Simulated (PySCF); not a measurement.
# Ways to converge the SCF of KAs (triplet)

Aim: find out which solver settings change the answer for KAs (triplet).

Method: method and basis as typed in the scripts; program: PySCF 2.14.0.

5 further runs of the same task are left out: 5 that didn't finish.

### 1 Where the work starts

KAs (triplet): 2 atoms, charge 0, spin multiplicity 3.

Bond lengths: K1–As2 3.120 Å.

### 2 The base run

input.py

```python
from pyscf import gto, scf, mcscf, mrpt

mol = gto.M(
    atom='K 0 0 0; As 0 0 3.12',
    basis='3-21g',
    charge=0,
    spin=2,
    verbose=4,
)
mf = scf.ROHF(mol)
mf.kernel()
mc = mcscf.CASSCF(mf, 5, 6)
mc.kernel()
mc.analyze()
mrpt.NEVPT(mc).kernel()
mf.dip_moment()
print('orbital energies (hartree):', mf.mo_energy[..., max(0, mol.nelec[1]-3):mol.nelec[0]+3].round(4))
```

Run with:

```sh
> OMP_NUM_THREADS=1 python input.py
```

Its log is not repeated here.

In short: E(SCF) = -2819.579692 Eh, 10 cycles, E(CAS) − E(SCF) = -0.01104 Eh, NEVPT2 = -0.02059 Eh, μ = 10.96 D (of the SCF density).

The bond length is a typed value, not an optimised one. The triplet is typed in the script; nothing here shows that it is the ground state.

### 3 DIIS space 2

Edit 1 changes DIIS space: default → 2.

input.py: that of step 2 with these lines changed.

```diff
@@ -10,2 +10,3 @@
 mf = scf.ROHF(mol)
+mf.diis_space = 2
 mf.kernel()
```

Run with:

```sh
> OMP_NUM_THREADS=1 python input.py
```

Standard output:

```text
[lines on the frontier levels of each cycle are left out]
PySCF version 2.14.0

[INPUT] verbose = 4
[INPUT] num. atoms = 2
[INPUT] num. electrons = 52
[INPUT] charge = 0
[INPUT] spin (= nelec alpha-beta = 2S) = 2
[INPUT] symmetry False subgroup None
[INPUT] Mole.unit = angstrom
[INPUT] Symbol           X                Y                Z      unit          X                Y                Z       unit  Magmom
[INPUT]  1 K      0.000000000000   0.000000000000   0.000000000000 AA    0.000000000000   0.000000000000   0.000000000000 Bohr   0.0
[INPUT]  2 As     0.000000000000   0.000000000000   3.120000000000 AA    0.000000000000   0.000000000000   5.895945508643 Bohr   0.0

nuclear repulsion = 106.344266425269
number of shells = 19
number of NR pGTOs = 93
number of NR cGTOs = 39
basis = 3-21g
ecp = {}

******** <class 'pyscf.scf.rohf.ROHF'> ********
method = ROHF
initial guess = minao
damping factor = 0
level_shift factor = 0
DIIS = <class 'pyscf.scf.diis.CDIIS'>
diis_start_cycle = 1
diis_space = 2
diis_damp = 0
SCF conv_tol = 1e-09
SCF conv_tol_grad = None
SCF max_cycles = 50
direct_scf = True
direct_scf_tol = 1e-13
num. doubly occ = 25  num. singly occ = 2
Set gradient conv threshold to 3.16228e-05
init E= -2816.73655342968
cycle= 1 E= -2819.56563531888  delta_E= -2.83  |g|= 0.168  |ddm|= 1.03
cycle= 2 E= -2819.57402238256  delta_E= -0.00839  |g|= 0.0502  |ddm|= 0.416
cycle= 3 E= -2819.57837663608  delta_E= -0.00435  |g|= 0.0256  |ddm|= 0.255
cycle= 4 E= -2819.57955612175  delta_E= -0.00118  |g|= 0.00626  |ddm|= 0.143
cycle= 5 E= -2819.57959325813  delta_E= -3.71e-05  |g|= 0.00537  |ddm|= 0.0715
cycle= 6 E= -2819.57967596475  delta_E= -8.27e-05  |g|= 0.00207  |ddm|= 0.0458
cycle= 7 E= -2819.57968893871  delta_E= -1.3e-05  |g|= 0.00107  |ddm|= 0.0126
cycle= 8 E= -2819.57969116884  delta_E= -2.23e-06  |g|= 0.000547  |ddm|= 0.00498
cycle= 9 E= -2819.57969174011  delta_E= -5.71e-07  |g|= 0.000386  |ddm|= 0.00343
cycle= 10 E= -2819.57969205156  delta_E= -3.11e-07  |g|= 0.00022  |ddm|= 0.00274
cycle= 11 E= -2819.57969218235  delta_E= -1.31e-07  |g|= 0.000118  |ddm|= 0.0014
cycle= 12 E= -2819.57969221405  delta_E= -3.17e-08  |g|= 7.01e-05  |ddm|= 0.000722
cycle= 13 E= -2819.57969222424  delta_E= -1.02e-08  |g|= 4.82e-05  |ddm|= 0.000518
cycle= 14 E= -2819.57969222995  delta_E= -5.72e-09  |g|= 2.69e-05  |ddm|= 0.000339
cycle= 15 E= -2819.57969223183  delta_E= -1.88e-09  |g|= 1.51e-05  |ddm|= 0.000163
cycle= 16 E= -2819.57969223234  delta_E= -5.08e-10  |g|= 9.8e-06  |ddm|= 9.99e-05
Extra cycle  E= -2819.57969223247  delta_E= -1.32e-10  |g|= 7.92e-06  |ddm|= 9.07e-05
converged SCF energy = -2819.57969223247

******** <class 'pyscf.mcscf.mc1step.CASSCF'> ********
CAS (4e+2e, 5o), ncore = 23, nvir = 11
max_cycle_macro = 50
max_cycle_micro = 4
conv_tol = 1e-07
conv_tol_grad = None
orbital rotation max_stepsize = 0.02
orbital rotation threshold for CI restart = 0.01
augmented hessian ah_max_cycle = 30
augmented hessian ah_conv_tol = 1e-12
augmented hessian ah_linear dependence = 1e-14
augmented hessian ah_level shift = 1e-08
augmented hessian ah_start_tol = 2.5
augmented hessian ah_start_cycle = 3
augmented hessian ah_grad_trust_region = 3
kf_trust_region = 3
kf_interval = 4
ci_response_space = 4
ci_grad_trust_region = 3
with_dep4 0
natorb = False
canonicalization = True
sorting_mo_energy = False
ao2mo_level = 2
internal_rotation = False
******** <class 'pyscf.fci.direct_spin1.FCISolver'> ********
max. cycles = 50
conv_tol = 1e-08
davidson only = False
linear dependence = 1e-12
level shift = 0.001
max iter space = 12
nroots = 1
pspace_size = 400
spin = None
CASCI E = -2819.58095743728  S^2 = 2.0000000
Set conv_tol_grad to 0.000316228
macro iter   1 ( 21 JK    4 micro), CASSCF E = -2819.58621647922  dE = -5.25904193e-03  S^2 = 2.0000000
               |grad[o]|=0.00855  |grad[c]|=0.00848  |ddm|= 0.15  |maxRot[o]|=0.311
macro iter   2 ( 21 JK    4 micro), CASSCF E = -2819.59004547608  dE = -3.82899687e-03  S^2 = 2.0000000
               |grad[o]|=0.0304  |grad[c]|=0.0146  |ddm|=0.0713  |maxRot[o]|=0.205
macro iter   3 ( 20 JK    4 micro), CASSCF E = -2819.59049244251  dE = -4.46966431e-04  S^2 = 2.0000000
               |grad[o]|=0.0178  |grad[c]|=0.0109  |ddm|=0.0356  |maxRot[o]|=0.179
macro iter   4 ( 21 JK    4 micro), CASSCF E = -2819.59056869196  dE = -7.62494437e-05  S^2 = 2.0000000
               |grad[o]|=0.00773  |grad[c]|=0.00532  |ddm|=0.0162  |maxRot[o]|=0.00558
macro iter   5 (  7 JK    2 micro), CASSCF E = -2819.59061256942  dE = -4.38774669e-05  S^2 = 2.0000000
               |grad[o]|=0.00488  |grad[c]|=0.00355  |ddm|=0.00485  |maxRot[o]|=0.0699
macro iter   6 (  7 JK    2 micro), CASSCF E = -2819.59065410020  dE = -4.15307709e-05  S^2 = 2.0000000
               |grad[o]|=0.00446  |grad[c]|=0.00424  |ddm|=0.00573  |maxRot[o]|=0.0699
macro iter   7 (  7 JK    2 micro), CASSCF E = -2819.59068840097  dE = -3.43007709e-05  S^2 = 2.0000000
               |grad[o]|=0.00391  |grad[c]|=0.00483  |ddm|=0.00709  |maxRot[o]|=0.0699
macro iter   8 ( 16 JK    4 micro), CASSCF E = -2819.59068721892  dE =  1.18204980e-06  S^2 = 2.0000000
               |grad[o]|=0.00316  |grad[c]|=0.0103  |ddm|=0.0119  |maxRot[o]|=0.0899
macro iter   9 ( 21 JK    4 micro), CASSCF E = -2819.59069191017  dE = -4.69125598e-06  S^2 = 2.0000000
               |grad[o]|=0.0018  |grad[c]|=0.000702  |ddm|=0.00285  |maxRot[o]|=0.00503
macro iter  10 ( 21 JK    4 micro), CASSCF E = -2819.59069680741  dE = -4.89723425e-06  S^2 = 2.0000000
               |grad[o]|=0.00158  |grad[c]|=0.00191  |ddm|=0.00399  |maxRot[o]|=0.00311
macro iter  11 (  7 JK    2 micro), CASSCF E = -2819.59071129934  dE = -1.44919336e-05  S^2 = 2.0000000
               |grad[o]|=0.00124  |grad[c]|=0.00245  |ddm|=0.0019  |maxRot[o]|=0.0518
macro iter  12 (  7 JK    2 micro), CASSCF E = -2819.59072318312  dE = -1.18837797e-05  S^2 = 2.0000000
               |grad[o]|=0.00115  |grad[c]|=0.00355  |ddm|=0.00271  |maxRot[o]|=0.0602
macro iter  13 (  5 JK    1 micro), CASSCF E = -2819.59072857724  dE = -5.39412349e-06  S^2 = 2.0000000
               |grad[o]|=0.00098  |grad[c]|=0.00325  |ddm|=0.00388  |maxRot[o]|=0.0556
macro iter  14 (  9 JK    4 micro), CASSCF E = -2819.59073028864  dE = -1.71139982e-06  S^2 = 2.0000000
               |grad[o]|=0.000652  |grad[c]|=0.000102  |ddm|=0.00542  |maxRot[o]|=0.00461
macro iter  15 (  3 JK    1 micro), CASSCF E = -2819.59073033063  dE = -4.19877324e-08  S^2 = 2.0000000
               |grad[o]|=0.000121  |grad[c]|=4.61e-05  |ddm|=0.00053  |maxRot[o]|=0.000406
1-step CASSCF converged in  15 macro (193 JK  44 micro) steps
CASSCF canonicalization
Density matrix diagonal elements [1.99869905 1.82816201 1.         1.         0.17313894]
CASSCF energy = -2819.59073033063
CASCI E = -2819.59073033063  E(CI) = -6.90766513763538  S^2 = 2.0000000
Natural occ [1.99962026 1.86798751 1.         1.         0.13239223]
Natural orbital (expansion on meta-Lowdin AOs) in CAS space
               #1        #2        #3        #4        #5
0 K 1s           0.00028   0.00091  -0.00000   0.00000  -0.00120
0 K 2s          -0.00009   0.00459  -0.00000   0.00000  -0.00465
0 K 3s           0.00675   0.01338  -0.00000   0.00000  -0.01406
0 K 4s           0.13946  -0.49723   0.00000  -0.00000   0.81861
0 K 5s          -0.00079   0.07145  -0.00000   0.00000  -0.14059
0 K 2px          0.00000  -0.00000  -0.00010  -0.00033  -0.00000
0 K 2py          0.00000  -0.00000  -0.00033   0.00010  -0.00000
0 K 2pz         -0.00048  -0.00061   0.00000  -0.00000   0.00010
0 K 3px         -0.00000  -0.00000   0.00002   0.00006   0.00000
0 K 3py          0.00000   0.00000   0.00006  -0.00002   0.00000
0 K 3pz         -0.04676   0.01562  -0.00000   0.00000   0.01373
0 K 4px         -0.00000  -0.00000   0.01604   0.05114   0.00000
0 K 4py         -0.00000   0.00000   0.05114  -0.01604  -0.00000
0 K 4pz          0.01340   0.00557   0.00000  -0.00000  -0.00219
0 K 5px         -0.00000  -0.00000  -0.00068  -0.00217  -0.00000
0 K 5py          0.00000  -0.00000  -0.00217   0.00068   0.00000
0 K 5pz          0.00337   0.06462  -0.00000   0.00000  -0.13099
1 As 1s         -0.00116   0.00001   0.00000  -0.00000  -0.00001
1 As 2s          0.00426  -0.00001  -0.00000   0.00000  -0.00013
1 As 3s          0.06000  -0.00155  -0.00000   0.00000   0.00166
1 As 4s          0.98249   0.04551  -0.00000   0.00000  -0.12565
1 As 5s          0.05786   0.02049   0.00000  -0.00000  -0.05961
1 As 2px         0.00000  -0.00000   0.00050   0.00160  -0.00000
1 As 2py         0.00000   0.00000   0.00160  -0.00050   0.00000
1 As 2pz        -0.00002   0.00150  -0.00000   0.00000   0.00089
1 As 3px         0.00000   0.00000  -0.00253  -0.00806   0.00000
1 As 3py        -0.00000  -0.00000  -0.00806   0.00253  -0.00000
1 As 3pz        -0.00208  -0.00714   0.00000  -0.00000  -0.00527
1 As 4px        -0.00000  -0.00000   0.29865   0.95244  -0.00000
1 As 4py         0.00000   0.00000   0.95244  -0.29865   0.00000
1 As 4pz         0.02768   0.85971  -0.00000   0.00000   0.50825
1 As 5px        -0.00000  -0.00000   0.00802   0.02558   0.00000
1 As 5py        -0.00000   0.00000   0.02558  -0.00802  -0.00000
1 As 5pz         0.00181   0.03683  -0.00000   0.00000  -0.12184
1 As 3dxy       -0.00000  -0.00000  -0.00000  -0.00000  -0.00000
1 As 3dyz        0.00000  -0.00000   0.00065  -0.00020  -0.00000
1 As 3dz^2       0.07141   0.00093  -0.00000   0.00000  -0.00181
1 As 3dxz       -0.00000   0.00000   0.00020   0.00065   0.00000
1 As 3dx2-y2    -0.00000   0.00000  -0.00000  -0.00000   0.00000
<mo_coeff-mcscf|mo_coeff-hf>  1      1        1.00000000
<mo_coeff-mcscf|mo_coeff-hf>  2      2        1.00000000
<mo_coeff-mcscf|mo_coeff-hf>  3      3        0.99999982
<mo_coeff-mcscf|mo_coeff-hf>  4      5        0.99506639
<mo_coeff-mcscf|mo_coeff-hf>  5      4        0.99506639
<mo_coeff-mcscf|mo_coeff-hf>  6      6        0.99999999
<mo_coeff-mcscf|mo_coeff-hf>  7      7        0.99999960
<mo_coeff-mcscf|mo_coeff-hf>  8      8       -0.45214524
<mo_coeff-mcscf|mo_coeff-hf>  8      9        0.89194432
<mo_coeff-mcscf|mo_coeff-hf>  9      8        0.89194432
<mo_coeff-mcscf|mo_coeff-hf>  9      9        0.45214524
<mo_coeff-mcscf|mo_coeff-hf>  10     10       0.99999958
<mo_coeff-mcscf|mo_coeff-hf>  11     11       0.99997232
<mo_coeff-mcscf|mo_coeff-hf>  12     13       0.93936423
<mo_coeff-mcscf|mo_coeff-hf>  13     12       0.93936423
<mo_coeff-mcscf|mo_coeff-hf>  14     14       0.99999601
<mo_coeff-mcscf|mo_coeff-hf>  15     15       0.91936021
<mo_coeff-mcscf|mo_coeff-hf>  16     16       0.91936021
<mo_coeff-mcscf|mo_coeff-hf>  17     18       0.99989034
<mo_coeff-mcscf|mo_coeff-hf>  18     17       0.99989034
<mo_coeff-mcscf|mo_coeff-hf>  19     19       0.99746914
<mo_coeff-mcscf|mo_coeff-hf>  20     20       0.99982048
<mo_coeff-mcscf|mo_coeff-hf>  21     23       0.99968136
<mo_coeff-mcscf|mo_coeff-hf>  22     21       0.78298322
<mo_coeff-mcscf|mo_coeff-hf>  22     22      -0.62204102
<mo_coeff-mcscf|mo_coeff-hf>  23     21       0.62204102
<mo_coeff-mcscf|mo_coeff-hf>  23     22       0.78298322
<mo_coeff-mcscf|mo_coeff-hf>  24     24       0.99703063
<mo_coeff-mcscf|mo_coeff-hf>  25     25       0.99760582
<mo_coeff-mcscf|mo_coeff-hf>  26     26       0.99892643
<mo_coeff-mcscf|mo_coeff-hf>  27     27       0.99892643
<mo_coeff-mcscf|mo_coeff-hf>  28     28       0.76100841
<mo_coeff-mcscf|mo_coeff-hf>  28     35       0.48244844
<mo_coeff-mcscf|mo_coeff-hf>  29     29       0.98229974
<mo_coeff-mcscf|mo_coeff-hf>  30     30       0.98229974
<mo_coeff-mcscf|mo_coeff-hf>  31     28      -0.45746050
<mo_coeff-mcscf|mo_coeff-hf>  31     31       0.88461904
<mo_coeff-mcscf|mo_coeff-hf>  32     32       0.92041777
<mo_coeff-mcscf|mo_coeff-hf>  33     33       0.56825072
<mo_coeff-mcscf|mo_coeff-hf>  33     34       0.82246503
<mo_coeff-mcscf|mo_coeff-hf>  34     33       0.82246503
<mo_coeff-mcscf|mo_coeff-hf>  34     34      -0.56825072
<mo_coeff-mcscf|mo_coeff-hf>  35     35       0.83752081
<mo_coeff-mcscf|mo_coeff-hf>  36     36       0.98642937
<mo_coeff-mcscf|mo_coeff-hf>  37     38       0.98430680
<mo_coeff-mcscf|mo_coeff-hf>  38     37       0.98430680
<mo_coeff-mcscf|mo_coeff-hf>  39     39       0.97553331
** Largest CI components **
  [alpha occ-orbitals] [beta occ-orbitals]            CI coefficient
  [0 1 2 3]            [0 1]                           0.926425286635
  [0 1 2 3]            [0 4]                          -0.285375750516
  [0 1 2 4]            [0 3]                          -0.110418357459
  [0 1 3 4]            [0 2]                           0.110418357459
  [0 2 3 4]            [0 4]                          -0.175135436235
 ** Mulliken pop on meta-lowdin orthogonal AOs  **
 ** Mulliken pop  **
pop of  0 K 1s            2.00000
pop of  0 K 2s            1.99994
pop of  0 K 3s            1.99957
pop of  0 K 4s            0.59063
pop of  0 K 5s            0.01222
pop of  0 K 2px           2.00000
pop of  0 K 2py           2.00000
pop of  0 K 2pz           1.99999
pop of  0 K 3px           1.99996
pop of  0 K 3py           1.99996
pop of  0 K 3pz           1.99957
pop of  0 K 4px           0.00290
pop of  0 K 4py           0.00290
pop of  0 K 4pz           0.00044
pop of  0 K 5px           0.00004
pop of  0 K 5py           0.00004
pop of  0 K 5pz           0.01012
pop of  1 As 1s           2.00000
pop of  1 As 2s           1.99997
pop of  1 As 3s           1.99977
pop of  1 As 4s           1.95763
pop of  1 As 5s           0.00843
pop of  1 As 2px          1.99998
pop of  1 As 2py          1.99998
pop of  1 As 2pz          1.99998
pop of  1 As 3px          1.99981
pop of  1 As 3py          1.99981
pop of  1 As 3pz          1.99984
pop of  1 As 4px          0.99649
pop of  1 As 4py          0.99649
pop of  1 As 4pz          1.41732
pop of  1 As 5px          0.00085
pop of  1 As 5py          0.00085
pop of  1 As 5pz          0.00464
pop of  1 As 3dxy         2.00000
pop of  1 As 3dyz         1.99997
pop of  1 As 3dz^2        1.99995
pop of  1 As 3dxz         1.99997
pop of  1 As 3dx2-y2      2.00000
 ** Mulliken atomic charges  **
charge of    0K =      0.38172
charge of    1As =     -0.38172
Mulliken spin population analysis on meta-Lowdin AOs:
 ** Mulliken pop on meta-lowdin orthogonal AOs  **
 ** Mulliken pop  **
pop of  0 K 1s           -0.00000
pop of  0 K 2s           -0.00001
pop of  0 K 3s           -0.00009
pop of  0 K 4s           -0.18618
pop of  0 K 5s           -0.00454
pop of  0 K 2px           0.00000
pop of  0 K 2py           0.00000
pop of  0 K 2pz          -0.00000
pop of  0 K 3px           0.00000
pop of  0 K 3py           0.00000
pop of  0 K 3pz           0.00012
pop of  0 K 4px           0.00280
pop of  0 K 4py           0.00280
pop of  0 K 4pz          -0.00001
pop of  0 K 5px           0.00001
pop of  0 K 5py           0.00001
pop of  0 K 5pz          -0.00382
pop of  1 As 1s          -0.00000
pop of  1 As 2s           0.00000
pop of  1 As 3s          -0.00000
pop of  1 As 4s          -0.00255
pop of  1 As 5s          -0.00053
pop of  1 As 2px          0.00000
pop of  1 As 2py          0.00000
pop of  1 As 2pz          0.00000
pop of  1 As 3px          0.00007
pop of  1 As 3py          0.00007
pop of  1 As 3pz          0.00002
pop of  1 As 4px          0.97186
pop of  1 As 4py          0.97186
pop of  1 As 4pz          0.24860
pop of  1 As 5px          0.00070
pop of  1 As 5py          0.00070
pop of  1 As 5pz         -0.00190
pop of  1 As 3dxy         0.00000
pop of  1 As 3dyz         0.00000
pop of  1 As 3dz^2       -0.00000
pop of  1 As 3dxz         0.00000
pop of  1 As 3dx2-y2      0.00000
 ** Mulliken atomic charges  **
charge of    0K =     19.18891
charge of    1As =     30.81109
spop of 0 K 1s         -0.00000
spop of 0 K 2s         -0.00001
spop of 0 K 3s         -0.00009
spop of 0 K 4s         -0.18618
spop of 0 K 5s         -0.00454
spop of 0 K 2px         0.00000
spop of 0 K 2py         0.00000
spop of 0 K 2pz        -0.00000
spop of 0 K 3px         0.00000
spop of 0 K 3py         0.00000
spop of 0 K 3pz         0.00012
spop of 0 K 4px         0.00280
spop of 0 K 4py         0.00280
spop of 0 K 4pz        -0.00001
spop of 0 K 5px         0.00001
spop of 0 K 5py         0.00001
spop of 0 K 5pz        -0.00382
spop of 1 As 1s        -0.00000
spop of 1 As 2s         0.00000
spop of 1 As 3s        -0.00000
spop of 1 As 4s        -0.00255
spop of 1 As 5s        -0.00053
spop of 1 As 2px        0.00000
spop of 1 As 2py        0.00000
spop of 1 As 2pz        0.00000
spop of 1 As 3px        0.00007
spop of 1 As 3py        0.00007
spop of 1 As 3pz        0.00002
spop of 1 As 4px        0.97186
spop of 1 As 4py        0.97186
spop of 1 As 4pz        0.24860
spop of 1 As 5px        0.00070
spop of 1 As 5py        0.00070
spop of 1 As 5pz       -0.00190
spop of 1 As 3dxy       0.00000
spop of 1 As 3dyz       0.00000
spop of 1 As 3dz^2     -0.00000
spop of 1 As 3dxz       0.00000
spop of 1 As 3dx2-y2    0.00000
Mulliken atomic spins:
spin of  0K =     -0.18891
spin of  1As =      2.18891

******** <class 'pyscf.mrpt.nevpt2.NEVPT'> ********
NEVPT2 (4e+2e, 5o), ncore = 23, nvir = 11
root = 0
Natural occ [1.99962026 1.86798751 1.         1.         0.13239223]
Natural orbital (expansion on meta-Lowdin AOs) in CAS space
               #1        #2        #3        #4        #5
0 K 1s           0.00028   0.00091  -0.00000   0.00000  -0.00120
0 K 2s          -0.00009   0.00459  -0.00000   0.00000  -0.00465
0 K 3s           0.00675   0.01338  -0.00000   0.00000  -0.01406
0 K 4s           0.13946  -0.49723   0.00000  -0.00000   0.81861
0 K 5s          -0.00079   0.07145  -0.00000   0.00000  -0.14059
0 K 2px          0.00000  -0.00000  -0.00010  -0.00033  -0.00000
0 K 2py          0.00000  -0.00000  -0.00033   0.00010  -0.00000
0 K 2pz         -0.00048  -0.00061   0.00000  -0.00000   0.00010
0 K 3px         -0.00000  -0.00000   0.00002   0.00006   0.00000
0 K 3py          0.00000   0.00000   0.00006  -0.00002   0.00000
0 K 3pz         -0.04676   0.01562  -0.00000   0.00000   0.01373
0 K 4px         -0.00000  -0.00000   0.01604   0.05114   0.00000
0 K 4py         -0.00000   0.00000   0.05114  -0.01604  -0.00000
0 K 4pz          0.01340   0.00557   0.00000  -0.00000  -0.00219
0 K 5px         -0.00000  -0.00000  -0.00068  -0.00217  -0.00000
0 K 5py          0.00000  -0.00000  -0.00217   0.00068   0.00000
0 K 5pz          0.00337   0.06462  -0.00000   0.00000  -0.13099
1 As 1s         -0.00116   0.00001   0.00000  -0.00000  -0.00001
1 As 2s          0.00426  -0.00001  -0.00000   0.00000  -0.00013
1 As 3s          0.06000  -0.00155  -0.00000   0.00000   0.00166
1 As 4s          0.98249   0.04551  -0.00000   0.00000  -0.12565
1 As 5s          0.05786   0.02049   0.00000  -0.00000  -0.05961
1 As 2px         0.00000  -0.00000   0.00050   0.00160  -0.00000
1 As 2py         0.00000   0.00000   0.00160  -0.00050   0.00000
1 As 2pz        -0.00002   0.00150  -0.00000   0.00000   0.00089
1 As 3px         0.00000   0.00000  -0.00253  -0.00806   0.00000
1 As 3py        -0.00000  -0.00000  -0.00806   0.00253  -0.00000
1 As 3pz        -0.00208  -0.00714   0.00000  -0.00000  -0.00527
1 As 4px        -0.00000  -0.00000   0.29865   0.95244  -0.00000
1 As 4py         0.00000   0.00000   0.95244  -0.29865   0.00000
1 As 4pz         0.02768   0.85971  -0.00000   0.00000   0.50825
1 As 5px        -0.00000  -0.00000   0.00802   0.02558   0.00000
1 As 5py        -0.00000   0.00000   0.02558  -0.00802  -0.00000
1 As 5pz         0.00181   0.03683  -0.00000   0.00000  -0.12184
1 As 3dxy       -0.00000  -0.00000  -0.00000  -0.00000  -0.00000
1 As 3dyz        0.00000  -0.00000   0.00065  -0.00020  -0.00000
1 As 3dz^2       0.07141   0.00093  -0.00000   0.00000  -0.00181
1 As 3dxz       -0.00000   0.00000   0.00020   0.00065   0.00000
1 As 3dx2-y2    -0.00000   0.00000  -0.00000  -0.00000   0.00000
<CAS-nat-orb|mo-hf>  24     24       0.99350250
<CAS-nat-orb|mo-hf>  25     25       0.98329341
<CAS-nat-orb|mo-hf>  26     26       0.72905412
<CAS-nat-orb|mo-hf>  26     27       0.68288660
<CAS-nat-orb|mo-hf>  27     26      -0.68288660
<CAS-nat-orb|mo-hf>  27     27       0.72905412
<CAS-nat-orb|mo-hf>  28     28       0.74721357
<CAS-nat-orb|mo-hf>  28     35       0.48443065
Sr    (-1)',   E = -0.00779430203983
Si    (+1)',   E = -0.00003961136878
Sijrs (0)  ,   E = -0.00213532762660
Sijr  (+1) ,   E = -0.00096132101006
Srsi  (-1) ,   E = -0.00069455614735
Srs   (-2) ,   E = -0.00807023948495
Sij   (+2) ,   E = -0.00007535839676
Sir   (0)' ,   E = -0.00082170457415
Nevpt2 Energy = -0.020592420648464
Dipole moment(X, Y, Z, Debye):  0.00000, -0.00000, -10.95861
orbital energies (hartree): [-0.9574 -0.584  -0.1958 -0.063  -0.063  -0.0122  0.0281  0.0281]
```

It took 2.1 s on 1 thread of Arm Neoverse V2, shared host.

Result: E(SCF) = -2819.579692 Eh (no change), 16 cycles, E(CAS) − E(SCF) = -0.01104 Eh, NEVPT2 = -0.02059 Eh, μ = 10.96 D (of the SCF density).

Natural occupations of the active orbitals: 2.00, 1.87, 1.00, 1.00, 0.13. 2 lie more than 0.1 from a whole number, so several configurations matter.

(Continued in part 2 of 3.)
